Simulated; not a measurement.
# C3H9Cl2Ta: geometry at several levels, part 2 of 2

Wanted for C3H9Cl2Ta: geometry at several levels.

Gaussian bases. The steps go on from the part before.

## 4. Relaxation, LDA/def2-SVP

File input.yaml:

```yaml
crystal:
  periodic: [false, false, false]
  atoms:
    - { symbol: C, position_ang: [2.07884026, -0.24970952, -0.82904522] }
    - { symbol: Ta, position_ang: [0.02468024, 0.01387905, -0.18551478] }
    - { symbol: C, position_ang: [0.10106146, 1.56524723, -1.71016847] }
    - { symbol: C, position_ang: [-1.69068517, -0.59175941, -1.36659596] }
    - { symbol: Cl, position_ang: [0.1496828, -2.27469887, 0.40003739] }
    - { symbol: Cl, position_ang: [-0.35953543, 1.3173802, 1.68097851] }
    - { symbol: H, position_ang: [2.63940524, -0.83226983, -0.06852451] }
    - { symbol: H, position_ang: [2.58938571, 0.72007351, -0.99677601] }
    - { symbol: H, position_ang: [2.09670557, -0.82234534, -1.78255068] }
    - { symbol: H, position_ang: [0.90985626, 2.27997904, -1.43771607] }
    - { symbol: H, position_ang: [-0.86260294, 2.12203544, -1.68879571] }
    - { symbol: H, position_ang: [0.27867114, 1.22545836, -2.75063723] }
    - { symbol: H, position_ang: [-2.32784824, -1.28358877, -0.77728614] }
    - { symbol: H, position_ang: [-2.29821902, 0.27581551, -1.69424027] }
    - { symbol: H, position_ang: [-1.34117788, -1.13426661, -2.27260485] }
basis:
  gaussian: { orbitals: def2-SVP }
hamiltonian:
  xc: lda
relax:
  f_tol: 0.004
  max_steps: 150
```

The run is started by

```bash
> dft run input.yaml --threads 4 --pin off --max-ram 10240MiB --backend cpu --events-out ev --progress --plain --runs-dir out
```

What it wrote:

```text
Warning: RAYON_NUM_THREADS=4 ignored (pool sized by the plan → 4); use --threads N
The last accepted step is kept in <dir> (removed where the run ends without a failure and the disk answers)
Engine: dft, aarch64-unknown-linux-gnu
Functional definition: SPW92
  exchange = slater_x
  correlation = pw_c
1690 factors; their error is unknown
mean field evaluation 1: about -29707.2889 eV, gradient 1.0e2 eV
mean field evaluation 2: about -29519.3015 eV, gradient 2.5e2 eV
mean field evaluation 4: about -29725.6892 eV, gradient 5.2e1 eV
mean field evaluation 8: about -29732.4165 eV, gradient 6.4e-1 eV
mean field evaluation 16: about -29732.3364 eV, gradient 1.3e-3 eV
mean field -29732.33635123 eV, -1092.6432076063 hartree, gradient 3.2e-5 eV, S^2 0.000000; 0 other end points of the search recorded, 0 dependent functions left out
the calculation of the forces begins
reference -29732.33640661 eV, -1092.6432096414 hartree; 37, 37 occupied and 118, 118 virtual orbitals, 1690 factors
relax step   1: F+E_penalty+E_count = -29732.33635123 eV  Δ(F+E_penalty+E_count) = +0.000e0 eV  max|allowed force component| = 4.807e-1 eV/Å  Δτ_max = 0.0000 Å  (32 SCF iters, accepted)
these checks for a lower state are left out or cut short: starts, cluster_reference, orbital_swaps, neighbouring_geometries, increment
1690 factors; their error is unknown
mean field -29732.35948419 eV, -1092.6440577267 hartree, gradient 1.0e-5 eV, S^2 0.000000; 0 other end points of the search recorded, 0 dependent functions left out
the calculation of the forces begins
reference -29732.35953955 eV, -1092.6440597615 hartree; 37, 37 occupied and 118, 118 virtual orbitals, 1690 factors
relax step   2: F+E_penalty+E_count = -29732.35948419 eV  Δ(F+E_penalty+E_count) = -2.313e-2 eV  max|allowed force component| = 3.052e-1 eV/Å  Δτ_max = 0.0662 Å  (38 SCF iters, accepted)
these checks for a lower state are left out or cut short: starts, cluster_reference, orbital_swaps, neighbouring_geometries, increment
1690 factors; their error is unknown
mean field evaluation 32: about -29732.4553 eV, gradient 7.0e-2 eV
mean field -29732.37315632 eV, -1092.6445601684 hartree, gradient 1.2e-5 eV, S^2 0.000000; 0 other end points of the search recorded, 0 dependent functions left out
the calculation of the forces begins
reference -29732.37321168 eV, -1092.6445622028 hartree; 37, 37 occupied and 118, 118 virtual orbitals, 1690 factors
relax step   3: F+E_penalty+E_count = -29732.37315632 eV  Δ(F+E_penalty+E_count) = -1.367e-2 eV  max|allowed force component| = 4.498e-2 eV/Å  Δτ_max = 0.0280 Å  (31 SCF iters, accepted)
these checks for a lower state are left out or cut short: starts, cluster_reference, orbital_swaps, neighbouring_geometries, increment
1690 factors; their error is unknown
mean field -29732.37326745 eV, -1092.6445642525 hartree, gradient 1.0e-5 eV, S^2 0.000000; 0 other end points of the search recorded, 0 dependent functions left out
the calculation of the forces begins
reference -29732.37332279 eV, -1092.6445662860 hartree; 37, 37 occupied and 118, 118 virtual orbitals, 1690 factors
relax step   4: F+E_penalty+E_count = -29732.37326745 eV  Δ(F+E_penalty+E_count) = -1.111e-4 eV  max|allowed force component| = 3.200e-2 eV/Å  Δτ_max = 0.0068 Å  (33 SCF iters, accepted)
these checks for a lower state are left out or cut short: starts, cluster_reference, orbital_swaps, neighbouring_geometries, increment
1690 factors; their error is unknown
mean field -29732.37332828 eV, -1092.6445664877 hartree, gradient 1.0e-5 eV, S^2 0.000000; 0 other end points of the search recorded, 0 dependent functions left out
the calculation of the forces begins
reference -29732.37338363 eV, -1092.6445685218 hartree; 37, 37 occupied and 118, 118 virtual orbitals, 1690 factors
relax step   5: F+E_penalty+E_count = -29732.37332828 eV  Δ(F+E_penalty+E_count) = -6.082e-5 eV  max|allowed force component| = 6.932e-3 eV/Å  Δτ_max = 0.0027 Å  (33 SCF iters, accepted)
these checks for a lower state are left out or cut short: starts, cluster_reference, orbital_swaps, neighbouring_geometries, increment
1690 factors; their error is unknown
mean field -29732.37335382 eV, -1092.6445674264 hartree, gradient 1.0e-5 eV, S^2 0.000000; 0 other end points of the search recorded, 0 dependent functions left out
the calculation of the forces begins
reference -29732.37340921 eV, -1092.6445694618 hartree; 37, 37 occupied and 118, 118 virtual orbitals, 1690 factors
relax step   6: F+E_penalty+E_count = -29732.37335382 eV  Δ(F+E_penalty+E_count) = -2.554e-5 eV  max|allowed force component| = 5.001e-3 eV/Å  Δτ_max = 0.0073 Å  (32 SCF iters, accepted)
these checks for a lower state are left out or cut short: starts, cluster_reference, orbital_swaps, neighbouring_geometries, increment
1690 factors; their error is unknown
mean field evaluation 64: about -29732.3734 eV, gradient 1.0e-5 eV
mean field -29732.37336787 eV, -1092.6445679426 hartree, gradient 1.1e-5 eV, S^2 0.000000; 0 other end points of the search recorded, 0 dependent functions left out
the calculation of the forces begins
reference -29732.37342326 eV, -1092.6445699783 hartree; 37, 37 occupied and 118, 118 virtual orbitals, 1690 factors
relax step   7: F+E_penalty+E_count = -29732.37336787 eV  Δ(F+E_penalty+E_count) = -1.405e-5 eV  max|allowed force component| = 3.851e-3 eV/Å  Δτ_max = 0.0035 Å  (33 SCF iters, accepted)
1690 factors; their error is unknown
mean field -29732.37336787 eV, -1092.6445679426 hartree, gradient 1.8e-5 eV, S^2 0.000000; 1 other end points of the search recorded, 0 dependent functions left out
the calculation of the forces begins
reference -29732.37342326 eV, -1092.6445699783 hartree; 37, 37 occupied and 118, 118 virtual orbitals, 1690 factors
Total energy: -29732.37342326 eV, -1092.6445699783 hartree
Atom 0 at     2.045292    -0.245541    -0.835257 Å, force     0.002147    -0.001579     0.000638 eV/Å
Atom 1 at     0.023704     0.021585    -0.183088 Å, force    -0.000575     0.003851     0.001153 eV/Å
Atom 2 at     0.099684     1.548936    -1.688916 Å, force     0.000414    -0.002006    -0.001220 eV/Å
Atom 3 at    -1.657722    -0.581625    -1.363115 Å, force    -0.001858    -0.001966     0.000074 eV/Å
Atom 4 at     0.149215    -2.242045     0.377832 Å, force    -0.000083     0.000114    -0.000090 eV/Å
Atom 5 at    -0.356639     1.322566     1.656836 Å, force    -0.000094     0.000810     0.000152 eV/Å
Atom 6 at     2.615652    -0.824391    -0.075762 Å, force    -0.000541     0.000206    -0.000616 eV/Å
Atom 7 at     2.558897     0.719197    -1.032686 Å, force    -0.000380    -0.000719    -0.001214 eV/Å
Atom 8 at     2.038086    -0.838227    -1.779795 Å, force     0.000370     0.001351    -0.000459 eV/Å
Atom 9 at     0.909763     2.263151    -1.409409 Å, force    -0.001116    -0.000870     0.000635 eV/Å
Atom 10 at    -0.868963     2.101660    -1.662901 Å, force     0.001106    -0.000650     0.000934 eV/Å
Atom 11 at     0.278851     1.214729    -2.733203 Å, force    -0.000348     0.000671     0.001980 eV/Å
Atom 12 at    -2.304798    -1.270931    -0.777149 Å, force     0.000619     0.000244    -0.000443 eV/Å
Atom 13 at    -2.258310     0.281986    -1.719432 Å, force     0.000820    -0.000696    -0.000974 eV/Å
Atom 14 at    -1.284491    -1.139820    -2.253396 Å, force    -0.000484     0.001239    -0.000551 eV/Å
Dipole moment:     0.019938     0.190149    -0.260906 e Å
```

Wall time 14 s (4 threads of Arm Neoverse V1, shared host); peak memory 0.24 GiB.

Relaxation path:

| step | energy from step 1 (eV) | largest force component (eV/Å) |
| --- | --- | --- |
| 1 | 0.0000 | 0.4807 |
| 2 | -0.0231 | 0.3052 |
| 3 | -0.0368 | 0.0450 |
| 4 | -0.0369 | 0.0320 |
| 5 | -0.0370 | 0.0069 |
| 6 | -0.0370 | 0.0050 |
| 7 | -0.0370 | 0.0039 |

Step 1 is the start.

Before: Bond lengths: C1–Ta2 2.169 Å, Ta2–C3 2.176 Å, Ta2–C4 2.169 Å, Ta2–Cl5 2.366 Å, Ta2–Cl6 2.309 Å, C1–H7 1.110 Å, C1–H8 1.109 Å, C1–H9 1.112 Å, C3–H10 1.113 Å, C3–H11 1.113 Å, C3–H12 1.109 Å, C4–H13 1.110 Å, C4–H14 1.109 Å, C4–H15 1.112 Å. Angles (14 of 28 angles, heavy atoms first): C1–Ta2–C3 81.1°, C1–Ta2–C4 123.6°, C1–Ta2–Cl5 84.6°, C1–Ta2–Cl6 117.8°, C3–Ta2–C4 81.1°, C3–Ta2–Cl5 149.4°, C3–Ta2–Cl6 99.8°, C4–Ta2–Cl5 84.6°, C4–Ta2–Cl6 117.8°, Cl5–Ta2–Cl6 110.8°, Ta2–C1–H7 109.8°, Ta2–C1–H8 112.0°, Ta2–C1–H9 109.4°, Ta2–C3–H10 108.2°.

After: Bond lengths: C1–Ta2 2.141 Å, Ta2–C3 2.146 Å, Ta2–C4 2.141 Å, Ta2–Cl5 2.335 Å, Ta2–Cl6 2.285 Å, C1–H7 1.112 Å, C1–H8 1.111 Å, C1–H9 1.115 Å, C3–H10 1.116 Å, C3–H11 1.116 Å, C3–H12 1.111 Å, C4–H13 1.112 Å, C4–H14 1.111 Å, C4–H15 1.115 Å. Angles (14 of 28 angles, heavy atoms first): C1–Ta2–C3 80.9°, C1–Ta2–C4 122.6°, C1–Ta2–Cl5 84.3°, C1–Ta2–Cl6 118.3°, C3–Ta2–C4 80.9°, C3–Ta2–Cl5 148.9°, C3–Ta2–Cl6 99.5°, C4–Ta2–Cl5 84.3°, C4–Ta2–Cl6 118.3°, Cl5–Ta2–Cl6 111.6°, Ta2–C1–H7 109.9°, Ta2–C1–H8 112.5°, Ta2–C1–H9 108.6°, Ta2–C3–H10 107.8°.

## 5. Relaxation, PBE-D4/def2-SVP

Changes to input.yaml since step 4:

```diff
@@ -21,3 +21,4 @@
 hamiltonian:
-  xc: lda
+  xc: pbe
+  dispersion: d4
 relax:
```

The run is started by

```bash
> dft run input.yaml --threads 4 --pin off --max-ram 10240MiB --backend cpu --events-out ev --progress --plain --runs-dir out
```

What it wrote, shortened:

```text
Warning: RAYON_NUM_THREADS=4 ignored (pool sized by the plan → 4); use --threads N
[...]
[... 1 set-up line as earlier in the session ...]
[...]
1690 factors; their error is unknown
[...]
mean field -29833.55503203 eV, -1096.3629255172 hartree, gradient 2.0e-5 eV, S^2 0.000000; 0 other end points of the search recorded, 0 dependent functions left out
[...]
reference -29833.55509101 eV, -1096.3629276846 hartree; 37, 37 occupied and 118, 118 virtual orbitals, 1690 factors
relax step   1: F+E_penalty+E_count = -29833.92593246 eV  Δ(F+E_penalty+E_count) = +0.000e0 eV  max|allowed force component| = 1.703e-2 eV/Å  Δτ_max = 0.0000 Å  (33 SCF iters, accepted)
[...]
relax step   2: F+E_penalty+E_count = -29833.92592029 eV  Δ(F+E_penalty+E_count) = +1.216e-5 eV  max|allowed force component| = 3.141e-2 eV/Å  Δτ_max = 0.0055 Å  (33 SCF iters, rejected (line search))
[...]
Atom 5 at    -0.359260     1.316635     1.680388 Å, force    -0.000036    -0.000678    -0.000022 eV/Å
Atom 6 at     2.640518    -0.830696    -0.067859 Å, force     0.000874    -0.000732     0.000616 eV/Å
Atom 7 at     2.590647     0.719778    -0.998923 Å, force     0.000123    -0.000572     0.001103 eV/Å
Atom 8 at     2.096381    -0.824305    -1.781222 Å, force     0.000018    -0.002109     0.000793 eV/Å
Atom 9 at     0.908754     2.281724    -1.436689 Å, force     0.000260    -0.001387    -0.001223 eV/Å
Atom 10 at    -0.863564     2.121045    -1.688893 Å, force    -0.000241    -0.001105    -0.001294 eV/Å
Atom 11 at     0.279870     1.226503    -2.749820 Å, force     0.000216     0.000159    -0.001342 eV/Å
Atom 12 at    -2.329442    -1.281819    -0.776409 Å, force    -0.000996    -0.000909     0.000695 eV/Å
Atom 13 at    -2.297756     0.275934    -1.696031 Å, force    -0.000687    -0.000006     0.000841 eV/Å
Atom 14 at    -1.341390    -1.136514    -2.271137 Å, force     0.000141    -0.002152     0.000532 eV/Å
Dipole moment:     0.018226     0.206344    -0.259001 e Å
```

It took 12 s on 4 threads of Arm Neoverse V1, shared host; peak memory 0.24 GiB.

Step by step:

```csv
step,energy from step 1 (eV),largest force component (eV/Å)
1,0.0000,0.0170
2,0.0000,0.0314
3,0.0000,0.0039
```

Step 1 is the start. Step 2 was tried and not accepted.

Before: Bond lengths: C1–Ta2 2.169 Å, Ta2–C3 2.176 Å, Ta2–C4 2.169 Å, Ta2–Cl5 2.366 Å, Ta2–Cl6 2.309 Å, C1–H7 1.110 Å, C1–H8 1.109 Å, C1–H9 1.112 Å, C3–H10 1.113 Å, C3–H11 1.113 Å, C3–H12 1.109 Å, C4–H13 1.110 Å, C4–H14 1.109 Å, C4–H15 1.112 Å. Angles (14 of 28 angles, heavy atoms first): C1–Ta2–C3 81.1°, C1–Ta2–C4 123.6°, C1–Ta2–Cl5 84.6°, C1–Ta2–Cl6 117.8°, C3–Ta2–C4 81.1°, C3–Ta2–Cl5 149.4°, C3–Ta2–Cl6 99.8°, C4–Ta2–Cl5 84.6°, C4–Ta2–Cl6 117.8°, Cl5–Ta2–Cl6 110.8°, Ta2–C1–H7 109.8°, Ta2–C1–H8 112.0°, Ta2–C1–H9 109.4°, Ta2–C3–H10 108.2°.

After: Bond lengths: C1–Ta2 2.169 Å, Ta2–C3 2.176 Å, Ta2–C4 2.169 Å, Ta2–Cl5 2.365 Å, Ta2–Cl6 2.309 Å, C1–H7 1.110 Å, C1–H8 1.109 Å, C1–H9 1.112 Å, C3–H10 1.113 Å, C3–H11 1.113 Å, C3–H12 1.109 Å, C4–H13 1.110 Å, C4–H14 1.109 Å, C4–H15 1.112 Å. Angles (14 of 28 angles, heavy atoms first): C1–Ta2–C3 81.1°, C1–Ta2–C4 123.7°, C1–Ta2–Cl5 84.6°, C1–Ta2–Cl6 117.7°, C3–Ta2–C4 81.1°, C3–Ta2–Cl5 149.5°, C3–Ta2–Cl6 99.7°, C4–Ta2–Cl5 84.6°, C4–Ta2–Cl6 117.8°, Cl5–Ta2–Cl6 110.8°, Ta2–C1–H7 109.8°, Ta2–C1–H8 112.1°, Ta2–C1–H9 109.3°, Ta2–C3–H10 108.2°.

## 6. The levels compared

| level | C1–Ta2 (Å) | Ta2–C3 (Å) | Ta2–C4 (Å) | rotational constants (MHz) | dipole (D) | CPU time |
| --- | --- | --- | --- | --- | --- | --- |
| HF/def2-SVP | 2.1698 | 2.1948 | 2.1698 | 1539.1, 1227.5, 997.6 | 2.32 | 98 s |
| LDA/def2-SVP | 2.1409 | 2.1462 | 2.1409 | 1634.4, 1236.7, 1042.6 | 1.55 | 51 s |
| PBE-D4/def2-SVP | 2.1688 | 2.1762 | 2.1688 | 1585.2, 1211.3, 1021.7 | 1.59 | 44 s |

Constants are for the commonest isotopes at the equilibrium geometry; times are CPU times of the relaxations.

## 7. What came out

This closing draws on all 2 parts.

```
                 quantity    value
C1–Ta2 at PBE-D4/def2-SVP  2.169 Å
Ta2–C3 at PBE-D4/def2-SVP  2.176 Å
Ta2–C4 at PBE-D4/def2-SVP  2.169 Å
```

In words: Heavy atoms carry effective core potentials in def2 sets, and spin-orbit coupling is left out.
